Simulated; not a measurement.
# ZnB2: candidate structures, part 2 of 3

2 trial structures of ZnB2 are relaxed, then compared.

DFT PBE, scalar-relativistic, plane waves, PAW. Earlier steps stand in the parts before.

## Step 4: The relaxation (candidate A)

File input.yaml:

```yaml
crystal:
  lattice:
    - [1.5389061217, 0.8884878636, 3.5514654577]
    - [-1.5389061217, 0.8884878636, 3.5514654577]
    - [0.0, -1.7769757272, 3.5514654577]
  atoms:
    - { symbol: Zn, position: [0.9811366755, 0.9811366755, 0.9811366755] }
    - { symbol: B, position: [0.1782977689, 0.1782977689, 0.1782977689] }
    - { symbol: B, position: [0.5072655556, 0.5072655556, 0.5072655556] }
basis:
  ecutwfc: 420
kpoints:
  mp_grid: { grid: [18, 18, 18] }
hamiltonian:
  xc: pbe
scf:
  occupations: { method: gaussian, width: 0.1 }
output:
  forces: true
  stress: true
  eigenvalues: true
  write_density: true
  write_potential: true
  elf: true
  volumetric_format: npy
relax:
  adjacent_minimum: "off"
  f_tol: 0.01
  max_steps: 80
  cell: { stress_tol: 0.05 }
```

On the command line:

```sh
dft run input.yaml --threads 1 --pin off --max-ram 2560MiB --backend cpu --events-out ev --progress --plain --runs-dir out
```

Standard output, cut to the lines that bear on the results:

```text
Warning: RAYON_NUM_THREADS=1 ignored (pool sized by the plan → 1); use --threads N
[...]
Pseudopotentials: kind: paw
Pseudopotential: Zn, paw, valence charge 12, recommended cutoff 420 eV (normal), Zn.paw
Pseudopotential: B, paw, valence charge 3, recommended cutoff 420 eV (normal), B.paw
Functional definition: PBE
[...]
Crystal: 3 atoms, lattice volume = 29.135 Å³
[...]
  cell:  # Å, volume = 29.1355 Å³
    - [1.5389061216817632, 0.888487863610529, 3.5514654577]
    - [-1.5389061216817632, 0.888487863610529, 3.5514654577]
    - [0.0, -1.776975727221058, 3.5514654577]
  atoms:
    - { symbol: Zn, position: [0.9811366755000003, 0.9811366755000003, 0.9811366755000003] }
    - { symbol: B, position: [0.17829776890000001, 0.17829776890000001, 0.17829776890000001] }
    - { symbol: B, position: [0.5072655556, 0.5072655556, 0.5072655556] }
```

Wall time 63 s (1 thread of Arm Neoverse V1, shared host); peak memory 0.57 GiB.

Step by step:

| step | E - E(step 1) (eV/cell) | largest force component (eV/Å) | pressure (GPa) | volume (Å³) |
| --- | --- | --- | --- | --- |
| 1 | 0.0000 | 0.0037 | 0.02 | 29.14 |
| 2 | 0.0000 | 0.0037 | 0.02 | 29.14 |

Step 1 is the start. Step 2 repeats the geometry before it on a plane-wave basis chosen anew for that cell, so its energy need not be comparable with the rows above.

Lengths and angles in the start's conventional setting:

|  | before | after | change |
| --- | --- | --- | --- |
| a (Å) | 3.078 | 3.078 | 0.0 % |
| b (Å) | 3.078 | 3.078 | 0.0 % |
| c (Å) | 10.654 | 10.654 | 0.0 % |
| volume (Å³/atom) | 9.71 | 9.71 | 0.0 % |
| shortest distance (Å) | 1.778 | 1.778 | 0.0 % |
| space group (0.01 Å) | R3m | R3m | same |

The run keeps the 6 symmetry operations of the start, so it could not have lowered the symmetry.

The maps below are laid out on this run's own conventional cell (a, b, c = 3.078, 3.078, 10.654 Å).

Density in a lattice plane of the grid's cell (edges 3.08 and 10.65 Å, at 0.000 of the third edge), which holds Zn and B.

Ten even steps from ' ' (0.05 e/Å³) to '@' (29.55 e/Å³):
```
            
            
            
            
            
            
            
            
            
            
            
            
            
            
            
            
            
            
++          
@@..      ..
```
Columns run along the first of these edges and rows up along the second, over one cell in 6 and 20 even steps from the bottom left corner. Atoms in the plane (fractional): Zn at (0.00, 0.02), B at (0.00, 0.82), B at (0.00, 0.49).

ELF in the same plane.

Ten even steps from '0' (0.00) to '9' (0.92):
```
122122
665356
067576
057575
464246
321112
111211
332223
266466
068586
167576
342224
111111
011111
013531
017971
028982
115851
002420
001110
```
Columns run along the first of these edges and rows up along the second, over one cell in 6 and 20 even steps from the bottom left corner. Atoms in the plane (fractional): Zn at (0.00, 0.02), B at (0.00, 0.82), B at (0.00, 0.49).

Both are smooth fields of the valence electrons: close to the nuclei they are not physical.

Maxima of ELF outside the ion cores: 0.92 on the B–B line, 0.9 Å from B.

## Step 5: Variant: dr2_threshold 1.0e-05, chi_scale 0.0

input.yaml: that of step 4 with these lines changed.

```diff
@@ -17,14 +17,7 @@
   occupations: { method: gaussian, width: 0.1 }
+  convergence: { dr2_threshold: 1.0e-05 }
+  initial_density: { chi_scale: 0.0 }
 output:
   forces: true
+  eigenvalues: true
   stress: true
-  eigenvalues: true
-  write_density: true
-  write_potential: true
-  elf: true
-  volumetric_format: npy
-relax:
-  adjacent_minimum: "off"
-  f_tol: 0.01
-  max_steps: 80
-  cell: { stress_tol: 0.05 }
```

On the command line:

```sh
dft run input.yaml --threads 1 --pin off --max-ram 2560MiB --backend cpu --events-out ev --progress --plain --runs-dir out
```

Standard output, cut to the lines that bear on the results:

```text
Warning: scf.convergence.dr2_threshold = 1e-5 eV is looser than this run's default, which is 1e-7 eV or tighter. The error in the forces grows as the threshold's square root, so leave the key out unless less accurate forces are enough
Warning: output.stress: scf.convergence.dr2_threshold = 1e-5 eV is looser than the 3e-10 eV advised for a printed stress (1e-10 eV for each atom of the cell: 3). What an SCF threshold leaves in a stress goes as its square root, and in the free energy as the threshold itself, and one [...]
Warning: RAYON_NUM_THREADS=1 ignored (pool sized by the plan → 1); use --threads N
[...]
[... 1 set-up line as earlier in the session ...]
[...]
SCF converged after 7 iterations
Free energy (F): -3630.037917 eV
[...]
E sigma→0 (E₀):  -3630.036691 eV
Entropy (-TS):   -0.002452 eV (-0.817 meV/atom)
Fermi energy:    10.273717 eV
[...]
--- Forces (eV/Å), atoms counted from 1 ---
  atom   1  Zn    -0.00000000    -0.00000000     0.00340680
  atom   2  B      0.00000000    -0.00000000    -0.00318207
  atom   3  B      0.00000000     0.00000000     0.00060685
[...]
--- Stress (GPa, compression-positive) ---
        0.023869      -0.000000       0.000000
       -0.000000       0.023869       0.000000
        0.000000       0.000000      -0.005026
  P = ⅓ Tr σ = 0.0142 GPa (0.142 kbar)
--- Band table (eV; the first three rows and the last of 580) ---
  k-point 0: bands = ["-3.0546", "2.3134", "2.7437", "2.7437", "2.9459", "2.9459", "6.9559", "10.6548", "10.6548", "11.0460", "16.9793", "16.9793", "18.1179"]
[...]
```

Run time: 30 s. Hardware: 1 thread of Arm Neoverse V1, shared host; peak memory 0.52 GiB.

```csv
run,ending,energy change,pressure (GPa),gap (eV),force (eV/Å),cycles,time
step 4,converged,0,0.0,0.00,0.00,-,63 s
variant,converged,0.0 meV/atom,0.0,0.00,0.00,7,30 s
```

With the changed convergence setting and start the energy agrees within 0.5 meV/atom.

## Step 6: Candidate B: beta-cristobalite type (Fd-3m, No. 227)

Symmetry: Fd-3m, No. 227, cubic system. Conventional cell: a = 6.629 Å, b = 6.629 Å, c = 6.629 Å, α = 90.00°, β = 90.00°, γ = 90.00°. Around Zn (site symmetry -43m) lie 4 B at 1.44 Å. Around B (site symmetry -3m) lie 2 Zn at 1.44 Å.

```cif
data_structure
_symmetry_space_group_name_H-M 'Fd-3m:1'
_symmetry_Int_Tables_number 227
_cell_length_a 6.6286
_cell_length_b 6.6286
_cell_length_c 6.6286
_cell_angle_alpha 90.000
_cell_angle_beta 90.000
_cell_angle_gamma 90.000
_cell_volume 291.26
loop_
_atom_site_label
_atom_site_type_symbol
_atom_site_symmetry_multiplicity
_atom_site_Wyckoff_symbol
_atom_site_fract_x
_atom_site_fract_y
_atom_site_fract_z
_atom_site_occupancy
Zn1 Zn 8 a 0.50000 0.00000 0.50000 1
B1 B 16 c 0.12500 0.12500 0.12500 1
```

## Step 7: Quick check of gap, pressure and forces (candidate B)

File input.yaml:

```yaml
crystal:
  lattice:
    - [0.0, 3.3143233453, 3.3143233453]
    - [3.3143233453, 0.0, 3.3143233453]
    - [3.3143233453, 3.3143233453, 0.0]
  atoms:
    - { symbol: Zn, position: [0.5, 0.5, 0.5] }
    - { symbol: Zn, position: [0.75, 0.75, 0.75] }
    - { symbol: B, position: [0.625, 0.625, 0.625] }
    - { symbol: B, position: [0.125, 0.625, 0.625] }
    - { symbol: B, position: [0.625, 0.625, 0.125] }
    - { symbol: B, position: [0.625, 0.125, 0.625] }
basis:
  ecutwfc: 420
kpoints:
  mp_grid: { grid: [6, 6, 6] }
hamiltonian:
  xc: pbe
scf:
  occupations: { method: gaussian, width: 0.1 }
  lower_state_search: "off"
output:
  forces: true
  stress: true
  eigenvalues: true
```

On the command line:

```sh
dft run input.yaml --threads 1 --pin off --max-ram 2560MiB --backend cpu --events-out ev --progress --plain --runs-dir out
```

Standard output, cut to the lines that bear on the results:

```text
[...]
SCF converged after 7 iterations
Free energy (F): -7218.324956 eV
[...]
E sigma→0 (E₀):  -7218.324953 eV
Entropy (-TS):   -0.000005 eV (-0.001 meV/atom)
Fermi energy:    7.765168 eV
[...]
--- Forces (eV/Å), atoms counted from 1 ---
  atom   1  Zn     0.00000000    -0.00000000     0.00000000
  atom   2  Zn     0.00000000     0.00000000    -0.00000000
  atom   3  B      0.00000000    -0.00000000    -0.00000000
  atom   4  B      0.00000000    -0.00000000     0.00000000
  atom   5  B      0.00000000    -0.00000000    -0.00000000
  atom   6  B     -0.00000000     0.00000000    -0.00000000
[...]
--- Stress (GPa, compression-positive) ---
      179.637882      -0.000000       0.000000
        0.000000     179.637882      -0.000000
        0.000000       0.000000     179.637882
  P = ⅓ Tr σ = 179.6379 GPa (1796.379 kbar)
--- Band table (eV; the first three rows and the last of 16) ---
[... band rows left out ...]
[...]
```

Run time: 2.5 s. Hardware: 1 thread of Arm Neoverse V1, shared host; peak memory 0.32 GiB.

The probe gives pressure 179.6 GPa, largest force 0.00 eV/Å, gap on this mesh 0.48 eV. Stress or forces are large, so a loose relaxation on a coarse mesh comes first.

(Part 2 of 3 ends here.)
